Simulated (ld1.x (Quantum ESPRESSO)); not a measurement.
# A TM potential for nickel, from input to tests

Task: generate the file, and judge it by its errors in other configurations, its logarithmic derivatives, its ghosts and its cutoff.

The numbers are computed with ld1.x (Quantum ESPRESSO) 7.5 (PBEsol, scalar-relativistic, spin-unpolarised reference atom).

### Step 1. Settings

The settings as typed:

```
element                 : nickel (Ni, Z = 28)
type                    : norm-conserving Troullier–Martins (Kleinman–Bylander form)
frozen core             : [Ar]
valence charge          : 10
reference configuration : 3d8 4s2 4p0
partial waves           : 4p (bound, empty): rc 2.45 bohr; 3d (bound): rc 1.30 bohr; 4s (bound): rc 2.50 bohr
local potential         : the s channel
core correction         : a·sin(br)/r model core inside 0.85 bohr
```

The outer shells as boxes (Hund's rule for the drawing; the calculation is spin-unpolarised):

```
[Ar] core
3d [↑↓][↑↓][↑↓][↑ ][↑ ]
4s [↑↓]
4p [  ][  ][  ]
```

### Step 2. Generating the potential

Ni.in

```
 &input
   title='Ni', zed=28., rel=1, dft='PBESOL', iswitch=3,
   config='[Ar] 3d8 4s2 4p0',
   nld=3, rlderiv=2.70, eminld=-3.0, emaxld=5.0, deld=0.02
 /
 &inputp
   pseudotype=2, tm=.true., lloc=0,
   nlcc=.true., rcore=0.85,
   file_pseudopw='Ni.UPF', file_wfcaegen='ae.wfc', file_wfcncgen='nc.wfc', file_beta='beta', file_chi='chi'
 /
3
4P  2  1   0.00   0.00  2.45  2.45  0.0
3D  3  2   8.00   0.00  1.30  1.30  0.0
4S  1  0   2.00   0.00  2.50  2.50  0.0
 &test
   configts(1)='3d8 4s2 4p0'
 /
```

The run is started by

```
$ ld1.x < Ni.in > Ni.out
```

The output, Ni.out (without the banner and most projector matrices):

```text
     Program LD1 v.7.5
     --------------------------- All-electron run ----------------------------

     Ni
     scalar relativistic calculation

     atomic number is 28.00
     dft =PBESOL   lsd =0 sic =0 latt =0  beta=0.20 tr2=1.0E-14
     Exchange-correlation= PBESOL
                           (   1   4  10   8   0   0   0)
     mesh =1195 r(mesh) =  98.77016 a.u. xmin = -7.00 dx = 0.01250
     1 Ry =  13.60569312 eV, c = 137.03599908

     n l     nl                  e(Ry)          e(Ha)          e(eV)
     1 0     1S 1( 2.00)      -603.0081      -301.5041     -8204.3437
     2 0     2S 1( 2.00)       -72.0919       -36.0459      -980.8602
     2 1     2P 1( 6.00)       -62.0452       -31.0226      -844.1684
     3 0     3S 1( 2.00)        -8.1420        -4.0710      -110.7772
     3 1     3P 1( 6.00)        -5.2371        -2.6186       -71.2545
     3 2     3D 1( 8.00)        -0.6542        -0.3271        -8.9004
     4 0     4S 1( 2.00)        -0.4162        -0.2081        -5.6621
     4 1     4P 1( 0.00)        -0.0876        -0.0438        -1.1922

     final scf error:  5.1E-15 reached in  39 iterations

     Etot =   -3038.473244 Ry,   -1519.236622 Ha,  -41340.534517 eV

     Ekin =    3080.334450 Ry,    1540.167225 Ha,   41910.085242 eV
     Encl =   -7295.645835 Ry,   -3647.822917 Ha,  -99262.318363 eV
     Eh   =    1300.641018 Ry,     650.320509 Ha,   17696.122551 eV
     Exc  =    -123.802877 Ry,     -61.901438 Ha,   -1684.423945 eV

     normalization and overlap integrals

     s(1S/1S) =  1.000000  <r> =   0.0541  <r2> =    0.0039  r(max) =   0.0353
     s(2S/2S) =  1.000000  <r> =   0.2451  <r2> =    0.0709  r(max) =   0.2055
     s(2P/2P) =  1.000000  <r> =   0.2154  <r2> =    0.0570  r(max) =   0.1641
     s(3S/3S) =  1.000000  <r> =   0.7406  <r2> =    0.6339  r(max) =   0.6410
     s(3P/3P) =  1.000000  <r> =   0.7790  <r2> =    0.7171  r(max) =   0.6491
     s(3D/3D) =  1.000000  <r> =   1.0113  <r2> =    1.3894  r(max) =   0.6252
     s(4S/4S) =  1.000000  <r> =   2.7945  <r2> =    9.1358  r(max) =   2.2374
     s(4P/4P) =  1.000000  <r> =   4.3319  <r2> =   22.9842  r(max) =   3.1355

     ------------------------ End of All-electron run ------------------------

     --------------------- Generating NC pseudopotential ---------------------

      Generating local pot.: lloc=0, matching radius rcloc =   2.5000

      Computing core charge for nlcc:

       r > 0.85 : true rho core
       r < 0.85 : rho core = a sin(br)/r    a=  17.00  b=   2.88

      Integrated core pseudo-charge :   7.92

      Wfc   4P  rcut= 2.442  Using Troullier-Martins method

      Wfc   3D  rcut= 1.307  Using Troullier-Martins method

     ------------------- End of pseudopotential generation -------------------

     [... the all-electron block is printed once more ...]


     Computing logarithmic derivative in   2.71574
     Computing logarithmic derivative in   2.71574
     Computing the partial wave expansion
       no projector for channel:   0
     R is outside the sphere for l=    1 j= 0.00
     R is outside the sphere for l=    2 j= 0.00

     ---------------------- Testing the pseudopotential ----------------------

     Ni
     scalar relativistic calculation

     atomic number is 28.00   valence charge is 10.00
     dft =PBESOL   lsd =0 sic =0 latt =0  beta=0.20 tr2=1.0E-14
     mesh =1195 r(mesh) =  98.77016 xmin = -7.00 dx = 0.01250

     n l     nl             e AE (Ry)        e PS (Ry)    De AE-PS (Ry)
     3 2     3D   1( 8.00)       -0.65417       -0.65418        0.00001
     1 0     4S   1( 2.00)       -0.41616       -0.41616        0.00000
     2 1     4P   1( 0.00)       -0.08762       -0.08762       -0.00000

     eps = 2.7E-15  iter = 12

     Etot =   -3038.473244 Ry,   -1519.236622 Ha,  -41340.534517 eV
     Etotps =   -90.666617 Ry,     -45.333309 Ha,   -1233.582171 eV

     Ekin =     114.848308 Ry,      57.424154 Ha,    1562.590834 eV
     Encl =    -121.389217 Ry,     -60.694608 Ha,   -1651.584429 eV
     Ehrt =      72.488850 Ry,      36.244425 Ha,     986.261052 eV
     Ecxc =     -32.000849 Ry,     -16.000425 Ha,    -435.393736 eV
     (Ecc =     -14.048416 Ry,      -7.024208 Ha,    -191.138443 eV)
     Epseu=    -124.613710 Ry,     -62.306855 Ha,   -1695.455892 eV

     ---------------------- End of pseudopotential test ----------------------
```

It took 1.5 s on 1 thread of Neoverse-V1, shared host. (Generation and the later configuration tests together.)

All-electron and pseudo partial waves u(r) = r·R(r), from the program's wave files:

| r (bohr) | 4p AE | 4p PS |
| --- | --- | --- |
| 0.125 | 0.0993 | 0.0018 |
| 0.250 | 0.0159 | 0.0072 |
| 0.375 | -0.1020 | 0.0162 |
| 0.500 | -0.1623 | 0.0289 |
| 0.625 | -0.1631 | 0.0454 |
| 0.750 | -0.1251 | 0.0655 |
| 0.875 | -0.0671 | 0.0893 |
| 1.000 | -0.0017 | 0.1168 |
| 1.125 | 0.0642 | 0.1475 |
| 1.250 | 0.1267 | 0.1810 |
| 1.375 | 0.1840 | 0.2166 |
| 1.500 | 0.2355 | 0.2531 |
| 1.625 | 0.2811 | 0.2895 |
| 1.750 | 0.3211 | 0.3244 |
| 1.875 | 0.3558 | 0.3568 |
| 2.000 | 0.3855 | 0.3857 |
| 2.125 | 0.4108 | 0.4108 |
| 2.250 | 0.4319 | 0.4319 |
| 2.375 | 0.4493 | 0.4493 |
| 2.500 | 0.4633 | 0.4633 |
| 2.625 | 0.4742 | 0.4742 |
| 2.750 | 0.4823 | 0.4823 |
| 2.875 | 0.4879 | 0.4879 |
| 3.000 | 0.4913 | 0.4913 |
| 3.125 | 0.4926 | 0.4926 |
| 3.250 | 0.4921 | 0.4921 |

### Step 3. Transferability test

Ni.test.in

```
 &input
   title='Ni', zed=28., rel=1, dft='PBESOL', iswitch=2,
   config='[Ar] 3d8 4s2 4p0'
 /
 &test
   file_pseudo='Ni.UPF', nconf=8,
   configts(1)='3d8 4s2 4p0',
   configts(2)='3d8 4s1 4p0',
   configts(3)='3d8 4s0 4p0',
   configts(4)='3d7 4s0 4p0',
   configts(5)='3d8 4s1 4p1',
   configts(6)='3d8 4s0 4p1',
   configts(7)='3d9 4s1 4p0',
   configts(8)='3d7 4s2 4p0'
 /
```

The run is started by

```
$ ld1.x < Ni.test.in > Ni.test.out
```

Ni.test.out, the pseudopotential blocks, each with the warnings that came before it:

```text
     ---------------------- Testing the pseudopotential ----------------------

     Ni
     scalar relativistic calculation

     atomic number is 28.00   valence charge is 10.00
     dft =PBESOL   lsd =0 sic =0 latt =0  beta=0.20 tr2=1.0E-14
     mesh =1195 r(mesh) =  98.77016 xmin = -7.00 dx = 0.01250

     n l     nl             e AE (Ry)        e PS (Ry)    De AE-PS (Ry)
     3 2     3D   1( 8.00)       -0.65417       -0.65418        0.00001
     1 0     4S   1( 2.00)       -0.41616       -0.41616        0.00000
     2 1     4P   1( 0.00)       -0.08762       -0.08762       -0.00000

     eps = 9.2E-15  iter = 15

     Etot =   -3038.473244 Ry,   -1519.236622 Ha,  -41340.534517 eV
     Etotps =   -90.666616 Ry,     -45.333308 Ha,   -1233.582155 eV

     Ekin =     114.848310 Ry,      57.424155 Ha,    1562.590867 eV
     Encl =    -121.389216 Ry,     -60.694608 Ha,   -1651.584427 eV
     Ehrt =      72.488850 Ry,      36.244425 Ha,     986.261053 eV
     Ecxc =     -32.000849 Ry,     -16.000425 Ha,    -435.393737 eV
     (Ecc =     -14.048416 Ry,      -7.024208 Ha,    -191.138443 eV)
     Epseu=    -124.613711 Ry,     -62.306856 Ha,   -1695.455911 eV

     ---------------------- End of pseudopotential test ----------------------

     ---------------------- Testing the pseudopotential ----------------------

     Ni
     [...]
     n l     nl             e AE (Ry)        e PS (Ry)    De AE-PS (Ry)
     3 2     3D   1( 8.00)       -1.31961       -1.31572       -0.00389
     1 0     4S   1( 1.00)       -0.96845       -0.96960        0.00115
     2 1     4P   1( 0.00)       -0.55314       -0.55373        0.00059

     eps = 9.9E-15  iter = 10

     Etot =   -3037.787020 Ry,   -1518.893510 Ha,  -41331.197968 eV
     Etotps =   -89.979928 Ry,     -44.989964 Ha,   -1224.239292 eV
     dEtot_ae =       0.686224 Ry
     dEtot_ps =       0.686688 Ry,   Delta E=      -0.000464 Ry

     [...]
     ---------------------- End of pseudopotential test ----------------------

     ---------------------- Testing the pseudopotential ----------------------

     Ni
     [...]
     n l     nl             e AE (Ry)        e PS (Ry)    De AE-PS (Ry)
     3 2     3D   1( 8.00)       -2.08291       -2.07970       -0.00321
     1 0     4S   1( 0.00)       -1.57641       -1.58316        0.00675  !
     2 1     4P   1( 0.00)       -1.08772       -1.09176        0.00404

     eps = 1.8E-15  iter = 11

     Etot =   -3036.518386 Ry,   -1518.259193 Ha,  -41313.937317 eV
     Etotps =   -88.707843 Ry,     -44.353922 Ha,   -1206.931693 eV
     dEtot_ae =       1.954858 Ry
     dEtot_ps =       1.958773 Ry,   Delta E=      -0.003915 Ry

     [...]
     ---------------------- End of pseudopotential test ----------------------

     Warning: n=3, l=2 expected 0 nodes, found 1
     ---------------------- Testing the pseudopotential ----------------------

     Ni
     [...]
     n l     nl             e AE (Ry)        e PS (Ry)    De AE-PS (Ry)
     3 2     3D   1( 7.00)       -3.45662       -3.54026        0.08365  !
     1 0     4S   1( 0.00)       -2.43992       -2.46799        0.02808  !
     2 1     4P   1( 0.00)       -1.84973       -1.85117        0.00144

     eps = 1.4E-15  iter =  9

     Etot =   -3033.766837 Ry,   -1516.883419 Ha,  -41276.500594 eV
     Etotps =   -85.919655 Ry,     -42.959827 Ha,   -1168.996459 eV
     dEtot_ae =       4.706407 Ry
     dEtot_ps =       4.746961 Ry,   Delta E=      -0.040555 Ry

     [...]
     ---------------------- End of pseudopotential test ----------------------

     ---------------------- Testing the pseudopotential ----------------------

     Ni
     [...]
     n l     nl             e AE (Ry)        e PS (Ry)    De AE-PS (Ry)
     3 2     3D   1( 8.00)       -0.79571       -0.79631        0.00060
     1 0     4S   1( 1.00)       -0.50666       -0.50711        0.00045
     2 1     4P   1( 1.00)       -0.15516       -0.15511       -0.00005

     eps = 5.2E-15  iter = 15

     Etot =   -3038.132919 Ry,   -1519.066460 Ha,  -41335.904168 eV
     Etotps =   -90.326038 Ry,     -45.163019 Ha,   -1228.948356 eV
     dEtot_ae =       0.340324 Ry
     dEtot_ps =       0.340578 Ry,   Delta E=      -0.000254 Ry

     [...]
     ---------------------- End of pseudopotential test ----------------------

     ---------------------- Testing the pseudopotential ----------------------

     Ni
     [...]
     n l     nl             e AE (Ry)        e PS (Ry)    De AE-PS (Ry)
     3 2     3D   1( 8.00)       -1.43640       -1.43748        0.00108
     1 0     4S   1( 0.00)       -1.04082       -1.04354        0.00272
     2 1     4P   1( 1.00)       -0.61650       -0.61744        0.00094

     eps = 7.6E-15  iter =  9

     Etot =   -3037.367138 Ry,   -1518.683569 Ha,  -41325.485179 eV
     Etotps =   -89.558886 Ry,     -44.779443 Ha,   -1218.510717 eV
     dEtot_ae =       1.106106 Ry
     dEtot_ps =       1.107730 Ry,   Delta E=      -0.001624 Ry

     [...]
     ---------------------- End of pseudopotential test ----------------------

     ---------------------- Testing the pseudopotential ----------------------

     Ni
     [...]
     n l     nl             e AE (Ry)        e PS (Ry)    De AE-PS (Ry)
     3 2     3D   1( 9.00)       -0.34286       -0.32093       -0.02193  !
     1 0     4S   1( 1.00)       -0.33024       -0.33803        0.00778  !
     2 1     4P   1( 0.00)       -0.05116       -0.05519        0.00402

     eps = 2.0E-15  iter = 15

     Etot =   -3038.591457 Ry,   -1519.295729 Ha,  -41342.142892 eV
     Etotps =   -90.767211 Ry,     -45.383605 Ha,   -1234.950813 eV
     dEtot_ae =      -0.118213 Ry
     dEtot_ps =      -0.100594 Ry,   Delta E=      -0.017619 Ry

     [...]
     ---------------------- End of pseudopotential test ----------------------

     ---------------------- Testing the pseudopotential ----------------------

     Ni
     [...]
     n l     nl             e AE (Ry)        e PS (Ry)    De AE-PS (Ry)
     3 2     3D   1( 7.00)       -1.76634       -1.81867        0.05233  !
     1 0     4S   1( 2.00)       -1.10409       -1.10228       -0.00181
     2 1     4P   1( 0.00)       -0.64347       -0.63517       -0.00829  !

     eps = 3.9E-15  iter = 15

     Etot =   -3037.286252 Ry,   -1518.643126 Ha,  -41324.384667 eV
     Etotps =   -89.455420 Ry,     -44.727710 Ha,   -1217.102998 eV
     dEtot_ae =       1.186992 Ry
     dEtot_ps =       1.211196 Ry,   Delta E=      -0.024204 Ry

     [...]
     ---------------------- End of pseudopotential test ----------------------
```

The tests as a table, with energies relative to 3d8 4s2 4p0. A star marks tests that logged a warning.

```csv
valence configuration,charge,ΔE all-electron (eV),error AE − PS (meV)
3d8 4s1 4p0,+1,9.337,-6.3
3d8 4s0 4p0,+2,26.597,-53
3d7 4s0 4p0 *,+3,64.034,-552
3d8 4s1 4p1,0,4.630,-3.5
3d8 4s0 4p1,+1,15.049,-22
3d9 4s1 4p0,0,-1.608,-240
3d7 4s2 4p0,+1,16.150,-329
```

### Step 4. Scattering by logarithmic derivatives

Taken from the files of the generation run. The phase is arctan(r·u′/u) with u = r·R, unwrapped, with energies in Ry. A pole is an energy at which the radial function vanishes at the test radius. The pseudo phase is shifted by a multiple of π to meet the all-electron one at the reference energy. Levels narrower than the energy grid can be missing from the poles. The last column is the largest difference on the grid between −1 and +1 Ry.

| channel | radius (bohr) | reference (Ry) | poles AE | poles PS | window around the reference with phases within 0.05 rad (Ry) | largest difference near zero (rad) |
| --- | --- | --- | --- | --- | --- | --- |
| s | 2.72 | -0.42 | 0.93 | 0.87 | below 2.0 | 0.011 |
| p | 2.72 | -0.09 | 1.91 | 1.90 | below 4.5 | 0.001 |
| d | 2.72 | -0.65 | -0.58, 3.66 | -0.58, 4.70 | below 0.6 | 0.097 |

Phases (rad) along the scan:

| E (Ry) | d AE | d PS | p AE | p PS |
| --- | --- | --- | --- | --- |
| -3.00 | 1.365 | 1.365 | 1.342 | 1.342 |
| -2.52 | 1.347 | 1.347 | 1.318 | 1.317 |
| -2.04 | 1.323 | 1.324 | 1.284 | 1.283 |
| -1.56 | 1.286 | 1.287 | 1.232 | 1.232 |
| -1.08 | 1.203 | 1.206 | 1.145 | 1.145 |
| -0.60 | -1.519 | -1.518 | 0.962 | 0.962 |
| -0.12 | -1.884 | -1.874 | 0.411 | 0.411 |
| 0.36 | -2.030 | -2.002 | -0.779 | -0.779 |
| 0.84 | -2.307 | -2.210 | -1.284 | -1.284 |
| 1.32 | -3.091 | -2.713 | -1.461 | -1.462 |
| 1.80 | -4.066 | -3.676 | -1.555 | -1.555 |
| 2.28 | -4.425 | -4.232 | -1.620 | -1.620 |
| 2.76 | -4.575 | -4.452 | -1.678 | -1.677 |
| 3.24 | -4.659 | -4.561 | -1.740 | -1.737 |
| 3.72 | -4.719 | -4.628 | -1.824 | -1.817 |
| 4.20 | -4.769 | -4.675 | -1.971 | -1.951 |
| 4.68 | -4.820 | -4.711 | -2.339 | -2.259 |

### Step 5. Cutoff and ghost test in a Bessel basis

A separate test, outside the generator: the pseudo-atom's Hamiltonian at the reference potential is diagonalised in spherical Bessel functions j_l(qr) that vanish at 20 bohr, with q² up to the cutoff.

All-electron valence levels (Ry): 4p -0.0876, 3d -0.6542, 4s -0.4162. The lowest levels of each channel (Ry) by cutoff; the last column sums, over occupied levels, occupation times the distance from the level at 400 Ry. A positive value at high cutoff is not a bound level.

| cutoff (Ry) | p #1 | d #1 | s #1 | f #1 | Σ f·Δε (mRy) |
| --- | --- | --- | --- | --- | --- |
| 8 | -0.0867 | 0.0641 | -0.4133 | 0.1135 | 5752.2 |
| 18 | -0.0876 | 0.0641 | -0.4155 | 0.1135 | 5747.7 |
| 35 | -0.0876 | 0.0640 | -0.4161 | 0.1135 | 5745.4 |
| 55 | -0.0876 | 0.0624 | -0.4162 | 0.1135 | 5733.1 |
| 80 | -0.0876 | -0.3568 | -0.4162 | 0.1135 | 2379.0 |
| 120 | -0.0876 | -0.6440 | -0.4162 | 0.1135 | 81.4 |
| 140 | -0.0876 | -0.6531 | -0.4162 | 0.1135 | 8.7 |
| 200 | -0.0876 | -0.6539 | -0.4162 | 0.1135 | 2.2 |
| 260 | -0.0876 | -0.6541 | -0.4162 | 0.1135 | 0.6 |
| 350 | -0.0876 | -0.6542 | -0.4162 | 0.1135 | 0.0 |
| 400 | -0.0876 | -0.6542 | -0.4162 | 0.1135 | 0.0 |

The sum stays within 10 mRy from 140 Ry and within 1 mRy from 260 Ry. The sum leaves out empty levels, which can need more. Ghost test: no level below the all-electron spectrum of its channel (p, d, s, f tested).

### Step 6. Summary of results

| quantity | value |
| --- | --- |
| cutoffs for 10 and 1 mRy, occupied levels | 140 Ry and 260 Ry |
| bound ghosts | none found |
| largest test error (AE − PS) | -552 meV, for 3d7 4s0 4p0 (this test logged a warning) |
| largest phase difference near zero energy, channels read | 0.097 rad |

In words: The worst unpolarised test, 3d7 4s0 4p0, is off by 552 meV on 64.0 eV; by total energies transferability rates as poor. That test lies far up in energy; among those under 40 eV, nearer to bonding, the largest error is 329 meV. It counts as very hard, with 140 Ry needed at the looser tolerance. The slowest occupied level is 3d: taken alone it needs 160 Ry to come within 1 mRy, against 18 Ry for 4s. It is free of bound ghosts as far as tested. Near zero energy the largest phase difference among the channels read is 0.10 rad, in the d channel.
